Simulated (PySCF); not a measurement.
# C2H7FOSi2: core binding energies at several levels of theory, part 2 of 4

PySCF 2.14.0. Atoms count from 0. The steps go on from the part before.

### 5 Core-electron binding energies: PBE0, X2C

The job: settings as JSON, then the geometry in Å.

```
{"job": {"kind": "xps", "xc": "PBE0"}, "charge": 0, "multiplicity": 1}
O     -1.172427    -1.501044    -1.316073
Si    -0.023578    -0.307233    -1.165816
C     -0.645919     1.223558    -0.216011
Si     0.138591     0.450929     1.306679
F     -0.975891    -0.503792     2.032565
C      1.232798    -0.632302     0.229512
H     -1.629493    -1.757177    -0.508286
H      0.512441    -0.095997    -2.537593
H     -0.086370     2.122977    -0.530569
H     -1.719361     1.461507    -0.218782
H      0.734548     1.309767     2.368858
H      2.188198    -0.122641     0.008295
H      1.451985    -1.664892     0.537058
```

Method: delta-SCF UKS PBE0, pcX-2 on the ionised atom, pcseg-1 elsewhere, spin-free X2C.

Output:

```text
ground state, core basis on atom 0 (O), 158 functions
  cycle   1  E = -835.15981798  |g| = 9.01e-01
  cycle   2  E = -834.97298747  |g| = 1.36e+00
  cycle   3  E = -835.30873691  |g| = 1.38e-01
  cycle   4  E = -835.31247550  |g| = 4.72e-02
  cycle   5  E = -835.31302452  |g| = 6.24e-03
  cycle   6  E = -835.31303154  |g| = 2.19e-03
  cycle   7  E = -835.31303223  |g| = 8.46e-04
  cycle   8  E = -835.31303247  |g| = 1.79e-04
  E(ground) = -835.31308962 Eh
hole in O 1s of atom 0
  cycle   1  E = -814.73860422  |g| = 2.23e+00
  cycle   2  E = -814.58570377  |g| = 1.99e+00
  cycle   3  E = -815.52831226  |g| = 2.75e-01
  cycle   4  E = -815.54653905  |g| = 9.66e-02
  cycle   5  E = -815.55140555  |g| = 2.20e-02
  cycle   6  E = -815.55162814  |g| = 6.92e-03
  cycle   7  E = -815.55164375  |g| = 2.40e-03
  cycle   8  E = -815.55164613  |g| = 6.54e-04
  cycle   9  E = -815.55164650  |g| = 2.34e-04
  E(ion) = -815.55197951 Eh   <S^2> = 0.7578   hole on atom = 1.000   binding energy = 537.727 eV
ground state, core basis on atom 1 (Si), 169 functions
  cycle   1  E = -835.35694482  |g| = 2.15e-01
  cycle   2  E = -835.35651449  |g| = 7.70e-02
  cycle   3  E = -835.35628981  |g| = 8.17e-02
  cycle   4  E = -835.35751959  |g| = 8.03e-03
  cycle   5  E = -835.35752809  |g| = 9.66e-04
  cycle   6  E = -835.35752947  |g| = 2.25e-04
  E(ground) = -835.35766248 Eh
hole in Si 1s of atom 1
  cycle   1  E = -766.47884012  |g| = 4.39e+00
  cycle   2  E = -766.81733567  |g| = 1.95e+00
  cycle   3  E = -767.32706701  |g| = 6.70e-01
  cycle   4  E = -767.52690640  |g| = 2.57e-01
  cycle   5  E = -767.55045233  |g| = 1.00e-01
  cycle   6  E = -767.55469190  |g| = 1.32e-02
  cycle   7  E = -767.55475503  |g| = 6.65e-03
  cycle   8  E = -767.55477894  |g| = 7.38e-04
  cycle   9  E = -767.55477842  |g| = 4.92e-04
  E(ion) = -767.55495490 Eh   <S^2> = 0.7518   hole on atom = 1.000   binding energy = 1845.006 eV
hole in Si 2p of atom 1
  cycle   1  E = -831.09280322  |g| = 1.23e+00
  cycle   2  E = -831.06791902  |g| = 1.01e+00
  cycle   3  E = -831.39227013  |g| = 2.38e-01
  cycle   4  E = -831.41754834  |g| = 8.64e-02
  cycle   5  E = -831.41970194  |g| = 3.69e-02
  cycle   6  E = -831.42030934  |g| = 6.20e-03
  cycle   7  E = -831.42033065  |g| = 1.07e-03
  cycle   8  E = -831.42033030  |g| = 4.29e-04
  E(ion) = -831.42049974 Eh   <S^2> = 0.7522   hole on atom = 1.002   binding energy = 107.136 eV
  2p3/2 = 106.902 eV   2p1/2 = 107.519 eV
ground state, core basis on atom 2 (C), 158 functions
  cycle   1  E = -835.28370252  |g| = 6.04e-02
  cycle   2  E = -835.28366784  |g| = 2.52e-02
  cycle   3  E = -835.28368381  |g| = 2.46e-02
  cycle   4  E = -835.28381090  |g| = 2.95e-03
  cycle   5  E = -835.28381381  |g| = 3.78e-04
  E(ground) = -835.28357956 Eh
hole in C 1s of atom 2
  cycle   1  E = -824.07347082  |g| = 1.52e+00
  cycle   2  E = -823.61083561  |g| = 1.68e+00
  cycle   3  E = -824.61496216  |g| = 2.87e-01
  cycle   4  E = -824.64015035  |g| = 1.57e-01
  cycle   5  E = -824.64912689  |g| = 3.06e-02
  cycle   6  E = -824.64946193  |g| = 1.00e-02
  cycle   7  E = -824.64951411  |g| = 2.27e-03
  cycle   8  E = -824.64951884  |g| = 9.73e-04
  cycle   9  E = -824.64951995  |g| = 6.60e-04
  cycle  10  E = -824.64951974  |g| = 1.98e-04
  E(ion) = -824.64926409 Eh   <S^2> = 0.7636   hole on atom = 1.000   binding energy = 289.374 eV
ground state, core basis on atom 3 (Si), 169 functions
  cycle   1  E = -835.35784701  |g| = 2.11e-01
  cycle   2  E = -835.35795341  |g| = 3.72e-02
  cycle   3  E = -835.35798643  |g| = 2.87e-02
  cycle   4  E = -835.35815339  |g| = 5.69e-03
  cycle   5  E = -835.35815980  |g| = 8.51e-04
  cycle   6  E = -835.35815972  |g| = 1.91e-04
  E(ground) = -835.35781935 Eh
hole in Si 1s of atom 3
  cycle   1  E = -766.46560680  |g| = 4.39e+00
  cycle   2  E = -766.78590511  |g| = 1.96e+00
  cycle   3  E = -767.29213667  |g| = 7.12e-01
  cycle   4  E = -767.50950920  |g| = 2.79e-01
  cycle   5  E = -767.53414249  |g| = 9.68e-02
  cycle   6  E = -767.53799484  |g| = 1.49e-02
  cycle   7  E = -767.53808297  |g| = 6.81e-03
  cycle   8  E = -767.53810659  |g| = 8.66e-04
  cycle   9  E = -767.53810780  |g| = 5.44e-04
  cycle  10  E = -767.53810761  |g| = 1.23e-04
  E(ion) = -767.53774916 Eh   <S^2> = 0.7518   hole on atom = 1.000   binding energy = 1845.478 eV
hole in Si 2p of atom 3
  cycle   1  E = -831.07896817  |g| = 1.23e+00
  cycle   2  E = -831.04664429  |g| = 1.02e+00
  cycle   3  E = -831.36988606  |g| = 2.69e-01
  cycle   4  E = -831.40038527  |g| = 8.85e-02
  cycle   5  E = -831.40242613  |g| = 3.40e-02
  cycle   6  E = -831.40294231  |g| = 6.90e-03
  cycle   7  E = -831.40296746  |g| = 1.16e-03
  cycle   8  E = -831.40296848  |g| = 5.02e-04
  cycle   9  E = -831.40296863  |g| = 2.88e-04
  E(ion) = -831.40260019 Eh   <S^2> = 0.7520   hole on atom = 1.002   binding energy = 107.627 eV
  2p3/2 = 107.355 eV   2p1/2 = 107.976 eV
ground state, core basis on atom 4 (F), 158 functions
  cycle   1  E = -835.33414188  |g| = 1.11e-01
  cycle   2  E = -835.33403134  |g| = 4.53e-02
  cycle   3  E = -835.33403361  |g| = 4.63e-02
  cycle   4  E = -835.33433431  |g| = 2.97e-03
  cycle   5  E = -835.33433472  |g| = 3.45e-04
  E(ground) = -835.33365381 Eh
hole in F 1s of atom 4
  cycle   1  E = -809.02472898  |g| = 2.60e+00
  cycle   2  E = -809.17321049  |g| = 1.97e+00
  cycle   3  E = -809.91885546  |g| = 2.26e-01
  cycle   4  E = -809.92823902  |g| = 9.79e-02
  cycle   5  E = -809.93353238  |g| = 1.36e-02
  cycle   6  E = -809.93361720  |g| = 5.49e-03
  cycle   7  E = -809.93363071  |g| = 1.92e-03
  cycle   8  E = -809.93363090  |g| = 5.22e-04
  cycle   9  E = -809.93363000  |g| = 1.08e-04
  E(ion) = -809.93275198 Eh   <S^2> = 0.7550   hole on atom = 1.000   binding energy = 691.194 eV
```

Wall time 58 s (1 thread of Arm Neoverse V1, shared host); peak memory 0.76 GiB.

Binding energies by hole, beside the orbital energy of the ground state; the difference holds orbital relaxation and, for a density functional, its self-interaction error:

```csv
hole,stands for,environment,ΔSCF (eV; 2p as the shell's mean),−ε (eV),⟨S²⟩
O1s on O0,O0,"oxygen bonded to Si, H",537.73,523.0,0.758
Si1s on Si1,Si1,,1845.01,1807.2,0.752
Si2p on Si1,Si1,,107.11,100.0,0.752
C1s on C2,"C2, C5",sp3 CH2 bonded to 2 Si,289.37,278.1,0.764
Si1s on Si3,Si3,,1845.48,1807.6,0.752
Si2p on Si3,Si3,,107.56,100.4,0.752
F1s on F4,F4,fluorine bonded to Si,691.19,674.1,0.755
```

Each hole run stands for the others of its class of like atoms.

With the spin-orbit splitting: Si1 2p3/2 106.90, 2p1/2 107.52 eV; Si3 2p3/2 107.35, 2p1/2 107.98 eV. The table gives each 2p level as the mean over the whole 2p shell (two parts 2p3/2, one part 2p1/2), which differs a little from the single hole in the log.

### 6 Core holes by ΔSCF: PBE, X2C

Same as in step 5 but for these lines:

```diff
@@ -1,2 +1,2 @@
-{"job": {"kind": "xps", "xc": "PBE0"}, "charge": 0, "multiplicity": 1}
+{"job": {"kind": "xps", "xc": "PBE"}, "charge": 0, "multiplicity": 1}
 O     -1.172427    -1.501044    -1.316073
```

Level: delta-SCF UKS PBE, pcX-2 on the ionised atom, pcseg-1 elsewhere, spin-free X2C.

Output:

```text
ground state, core basis on atom 0 (O), 158 functions
  cycle   1  E = -835.01484841  |g| = 1.09e+00
  cycle   2  E = -834.22782515  |g| = 2.23e+00
  cycle   3  E = -835.22259472  |g| = 3.35e-01
  cycle   4  E = -835.24594201  |g| = 1.19e-01
  cycle   5  E = -835.24931946  |g| = 2.12e-02
  cycle   6  E = -835.24946212  |g| = 6.16e-03
  cycle   7  E = -835.24947044  |g| = 1.52e-03
  cycle   8  E = -835.24946989  |g| = 2.46e-04
  E(ground) = -835.24950369 Eh
hole in O 1s of atom 0
  cycle   1  E = -814.68299141  |g| = 2.24e+00
  cycle   2  E = -812.36751963  |g| = 2.77e+00
  cycle   3  E = -815.24652657  |g| = 6.71e-01
  cycle   4  E = -815.43395969  |g| = 3.29e-01
  cycle   5  E = -815.48132988  |g| = 1.83e-01
  cycle   6  E = -815.49743378  |g| = 5.22e-02
  cycle   7  E = -815.49841561  |g| = 1.67e-02
  cycle   8  E = -815.49850430  |g| = 5.02e-03
  cycle   9  E = -815.49851703  |g| = 7.77e-04
  cycle  10  E = -815.49851634  |g| = 3.10e-04
  E(ion) = -815.49891824 Eh   <S^2> = 0.7563   hole on atom = 1.000   binding energy = 537.441 eV
ground state, core basis on atom 1 (Si), 169 functions
  cycle   1  E = -835.29399723  |g| = 2.73e-01
  cycle   2  E = -835.29285961  |g| = 1.02e-01
  cycle   3  E = -835.29042410  |g| = 1.48e-01
  cycle   4  E = -835.29456875  |g| = 2.10e-02
  cycle   5  E = -835.29464559  |g| = 3.29e-03
  cycle   6  E = -835.29465157  |g| = 7.55e-04
  cycle   7  E = -835.29465140  |g| = 2.68e-04
  E(ground) = -835.29475501 Eh
hole in Si 1s of atom 1
  cycle   1  E = -766.45086616  |g| = 4.42e+00
  cycle   2  E = -766.12091995  |g| = 2.49e+00
  cycle   3  E = -766.85380252  |g| = 1.09e+00
  cycle   4  E = -767.43690230  |g| = 4.85e-01
  cycle   5  E = -767.49787081  |g| = 2.90e-01
  cycle   6  E = -767.53533545  |g| = 4.74e-02
  cycle   7  E = -767.53601667  |g| = 2.81e-02
  cycle   8  E = -767.53644413  |g| = 4.06e-03
  cycle   9  E = -767.53644848  |g| = 2.44e-03
  cycle  10  E = -767.53645012  |g| = 3.96e-04
  E(ion) = -767.53661930 Eh   <S^2> = 0.7514   hole on atom = 1.000   binding energy = 1843.793 eV
hole in Si 2p of atom 1
  cycle   1  E = -831.04045398  |g| = 1.24e+00
  cycle   2  E = -830.63855464  |g| = 1.39e+00
  cycle   3  E = -831.28988576  |g| = 3.90e-01
  cycle   4  E = -831.36050144  |g| = 1.68e-01
  cycle   5  E = -831.36753010  |g| = 8.74e-02
  cycle   6  E = -831.37103316  |g| = 2.25e-02
  cycle   7  E = -831.37130309  |g| = 2.62e-03
  cycle   8  E = -831.37130488  |g| = 1.34e-03
  cycle   9  E = -831.37130508  |g| = 5.50e-04
  cycle  10  E = -831.37130556  |g| = 6.16e-05
  E(ion) = -831.37146516 Eh   <S^2> = 0.7514   hole on atom = 1.002   binding energy = 106.758 eV
  2p3/2 = 106.516 eV   2p1/2 = 107.141 eV
ground state, core basis on atom 2 (C), 158 functions
  cycle   1  E = -835.22035111  |g| = 7.61e-02
  cycle   2  E = -835.22005269  |g| = 4.60e-02
  cycle   3  E = -835.22004071  |g| = 4.90e-02
  cycle   4  E = -835.22054135  |g| = 9.05e-03
  cycle   5  E = -835.22056230  |g| = 1.21e-03
  cycle   6  E = -835.22056224  |g| = 5.08e-04
  cycle   7  E = -835.22056338  |g| = 4.11e-05
  E(ground) = -835.22023350 Eh
hole in C 1s of atom 2
  cycle   1  E = -824.02272602  |g| = 1.53e+00
  cycle   2  E = -822.88754391  |g| = 2.12e+00
  cycle   3  E = -824.51899697  |g| = 4.37e-01
  cycle   4  E = -824.54223156  |g| = 3.90e-01
  cycle   5  E = -824.59796749  |g| = 7.75e-02
  cycle   6  E = -824.60007002  |g| = 3.35e-02
  cycle   7  E = -824.60062491  |g| = 4.91e-03
  cycle   8  E = -824.60063481  |g| = 2.66e-03
  cycle   9  E = -824.60063699  |g| = 8.25e-04
  cycle  10  E = -824.60063808  |g| = 2.44e-04
  E(ion) = -824.60028277 Eh   <S^2> = 0.7611   hole on atom = 1.000   binding energy = 288.984 eV
ground state, core basis on atom 3 (Si), 169 functions
  cycle   1  E = -835.29490278  |g| = 2.70e-01
  cycle   2  E = -835.29485903  |g| = 5.79e-02
  cycle   3  E = -835.29469702  |g| = 5.47e-02
  cycle   4  E = -835.29529014  |g| = 1.40e-02
  cycle   5  E = -835.29533684  |g| = 2.76e-03
  cycle   6  E = -835.29533829  |g| = 5.42e-04
  cycle   7  E = -835.29533816  |g| = 1.91e-04
  E(ground) = -835.29484554 Eh
hole in Si 1s of atom 3
  cycle   1  E = -766.43888944  |g| = 4.42e+00
  cycle   2  E = -763.77588069  |g| = 3.01e+00
  cycle   3  E = -756.90787991  |g| = 3.48e+00
  cycle   4  E = -767.05917296  |g| = 1.04e+00
  cycle   5  E = -767.22314462  |g| = 9.37e-01
  cycle   6  E = -767.50534393  |g| = 1.61e-01
  cycle   7  E = -767.51639298  |g| = 9.88e-02
  cycle   8  E = -767.52062122  |g| = 3.19e-02
  cycle   9  E = -767.52119595  |g| = 9.64e-03
  cycle  10  E = -767.52124037  |g| = 2.07e-03
  cycle  11  E = -767.52124316  |g| = 6.80e-04
  cycle  12  E = -767.52124304  |g| = 1.15e-04
  E(ion) = -767.52073009 Eh   <S^2> = 0.7514   hole on atom = 1.000   binding energy = 1844.228 eV
hole in Si 2p of atom 3
  cycle   1  E = -831.02763209  |g| = 1.24e+00
  cycle   2  E = -828.45147106  |g| = 2.10e+00
  cycle   3  E = -830.82042807  |g| = 1.08e+00
  cycle   4  E = -831.31628498  |g| = 2.31e-01
  cycle   5  E = -831.33958631  |g| = 1.87e-01
  cycle   6  E = -831.35388009  |g| = 5.33e-02
  cycle   7  E = -831.35502688  |g| = 1.87e-02
  cycle   8  E = -831.35516514  |g| = 5.89e-03
  cycle   9  E = -831.35517982  |g| = 1.59e-03
  cycle  10  E = -831.35518101  |g| = 3.33e-04
  E(ion) = -831.35465440 Eh   <S^2> = 0.7514   hole on atom = 1.002   binding energy = 107.218 eV
  2p3/2 = 106.932 eV   2p1/2 = 107.563 eV
ground state, core basis on atom 4 (F), 158 functions
  cycle   1  E = -835.27054132  |g| = 1.39e-01
  cycle   2  E = -835.26992473  |g| = 7.56e-02
  cycle   3  E = -835.26959990  |g| = 9.15e-02
  cycle   4  E = -835.27083886  |g| = 8.81e-03
  cycle   5  E = -835.27085910  |g| = 1.09e-03
  cycle   6  E = -835.27086086  |g| = 6.04e-04
  cycle   7  E = -835.27086026  |g| = 8.03e-05
  E(ground) = -835.26993954 Eh
hole in F 1s of atom 4
  cycle   1  E = -808.96616091  |g| = 2.62e+00
  cycle   2  E = -808.63431345  |g| = 2.38e+00
  cycle   3  E = -809.80604074  |g| = 4.13e-01
  cycle   4  E = -809.82125916  |g| = 3.14e-01
  cycle   5  E = -809.87874989  |g| = 4.52e-02
  cycle   6  E = -809.87966939  |g| = 1.75e-02
  cycle   7  E = -809.87985080  |g| = 3.76e-03
  cycle   8  E = -809.87985458  |g| = 2.01e-03
  cycle   9  E = -809.87985662  |g| = 3.49e-04
  E(ion) = -809.87867357 Eh   <S^2> = 0.7540   hole on atom = 1.000   binding energy = 690.932 eV
```

Run time: 31 s. Hardware: 1 thread of Arm Neoverse V1, shared host; peak memory 0.66 GiB.

The holes in one table. −ε is the ground-state orbital energy:

```
       hole  stands for             environment  ΔSCF (eV; 2p as the shell's mean)  −ε (eV)   ⟨S²⟩
  O1s on O0          O0  oxygen bonded to Si, H                             537.44    510.6  0.756
Si1s on Si1         Si1                                                    1843.79   1784.0  0.751
Si2p on Si1         Si1                                                     106.72     94.5  0.751
  C1s on C2      C2, C5  sp3 CH2 bonded to 2 Si                             288.98    268.8  0.761
Si1s on Si3         Si3                                                    1844.23   1784.4  0.751
Si2p on Si3         Si3                                                     107.14     94.8  0.751
  F1s on F4          F4   fluorine bonded to Si                             690.93    660.1  0.754
```

Each hole run stands for the others of its class of like atoms.

With the spin-orbit splitting: Si1 2p3/2 106.52, 2p1/2 107.14 eV; Si3 2p3/2 106.93, 2p1/2 107.56 eV. The table gives each 2p level as the mean over the whole 2p shell (two parts 2p3/2, one part 2p1/2), which differs a little from the single hole in the log.

(Continued in part 3 of 4.)
